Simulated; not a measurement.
# SF6: the cost of one run

Computed with an electronic-structure code (DFT PBE, scalar-relativistic, plane waves, PAW, unless a step's input says otherwise).

## 1. The structure to begin with

The structure is monoclinic, space group C2/m (No. 12). Conventional cell: a = 13.677 Å, b = 8.092 Å, c = 4.712 Å, α = 90.00°, β = 95.41°, γ = 90.00°. Around S (site symmetry m) lie 6 F at 1.58 Å. Around S (site symmetry 2/m) lie 6 F at 1.58 Å. Around F (site symmetry 1) lie 1 S at 1.58 Å. Around F (site symmetry m) lie 1 S at 1.58 Å.

Structure file:

```
S F
1.0
     6.83858   -4.04625    0.00000
     6.83858    4.04625    0.00000
    -0.44451    0.00000    4.69066
S F
3 18
Direct
  0.66847 0.66847 0.58615
  0.33153 0.33153 0.41385
  0.00000 0.00000 0.00000
  0.25340 0.52918 0.59219
  0.93001 0.93001 0.71410
  0.06999 0.06999 0.28590
  0.79677 0.07251 0.12480
  0.92749 0.20323 0.87520
  0.20323 0.92749 0.87520
  0.07251 0.79677 0.12480
  0.47082 0.74660 0.40781
  0.74660 0.47082 0.40781
  0.25228 0.25228 0.63644
  0.74772 0.74772 0.36356
  0.41079 0.41079 0.19117
  0.58921 0.58921 0.80883
  0.40971 0.13390 0.23535
  0.86610 0.59029 0.76465
  0.59029 0.86610 0.76465
  0.13390 0.40971 0.23535
  0.52918 0.25340 0.59219
```

(A quick probe on a coarse mesh, which set the mesh and smearing, is not shown.)

## 3. Rough relaxation on the coarse mesh

Input file input.yaml:

```yaml
crystal:
  lattice:
    - [6.8385793665, -4.0462480568, 0.0]
    - [6.8385793665, 4.0462480568, 0.0]
    - [-0.4445071987, 0.0, 4.6906580102]
  atoms:
    - { symbol: S, position: [0.6684713, 0.6684713, 0.58614952] }
    - { symbol: S, position: [0.3315287, 0.3315287, 0.41385048] }
    - { symbol: S, position: [0.0, 0.0, 0.0] }
    - { symbol: F, position: [0.25339648, 0.52917761, 0.59218773] }
    - { symbol: F, position: [0.93000594, 0.93000594, 0.71410333] }
    - { symbol: F, position: [0.06999406, 0.06999406, 0.28589667] }
    - { symbol: F, position: [0.79676759, 0.0725107, 0.12480136] }
    - { symbol: F, position: [0.9274893, 0.20323241, 0.87519864] }
    - { symbol: F, position: [0.20323241, 0.9274893, 0.87519864] }
    - { symbol: F, position: [0.0725107, 0.79676759, 0.12480136] }
    - { symbol: F, position: [0.47082239, 0.74660352, 0.40781227] }
    - { symbol: F, position: [0.74660352, 0.47082239, 0.40781227] }
    - { symbol: F, position: [0.25228236, 0.25228236, 0.63644407] }
    - { symbol: F, position: [0.74771764, 0.74771764, 0.36355593] }
    - { symbol: F, position: [0.41079247, 0.41079247, 0.19117053] }
    - { symbol: F, position: [0.58920753, 0.58920753, 0.80882947] }
    - { symbol: F, position: [0.40970992, 0.13389548, 0.23535068] }
    - { symbol: F, position: [0.86610452, 0.59029008, 0.76464932] }
    - { symbol: F, position: [0.59029008, 0.86610452, 0.76464932] }
    - { symbol: F, position: [0.13389548, 0.40970992, 0.23535068] }
    - { symbol: F, position: [0.52917761, 0.25339648, 0.59218773] }
basis:
  ecutwfc: 420
kpoints:
  mp_grid: { grid: [4, 4, 4] }
hamiltonian:
  xc: pbe
scf:
  occupations: { method: gaussian, width: 0.1 }
  lower_state_search: "off"
output:
  forces: true
  stress: true
  eigenvalues: true
relax:
  adjacent_minimum: "off"
  f_tol: 0.04
  max_steps: 70
  cell: { stress_tol: 0.4 }
```

Run with:

```bash
$ dft run input.yaml --threads 4 --pin off --max-ram 10240MiB --backend cpu --events-out ev --progress --plain --runs-dir out
```

**Question.** How long does this run take on 4 threads of Intel Xeon Platinum 8488C (Sapphire Rapids), shared host, and how much memory does it need?

About 3 min, with a peak of 1.3 GiB.
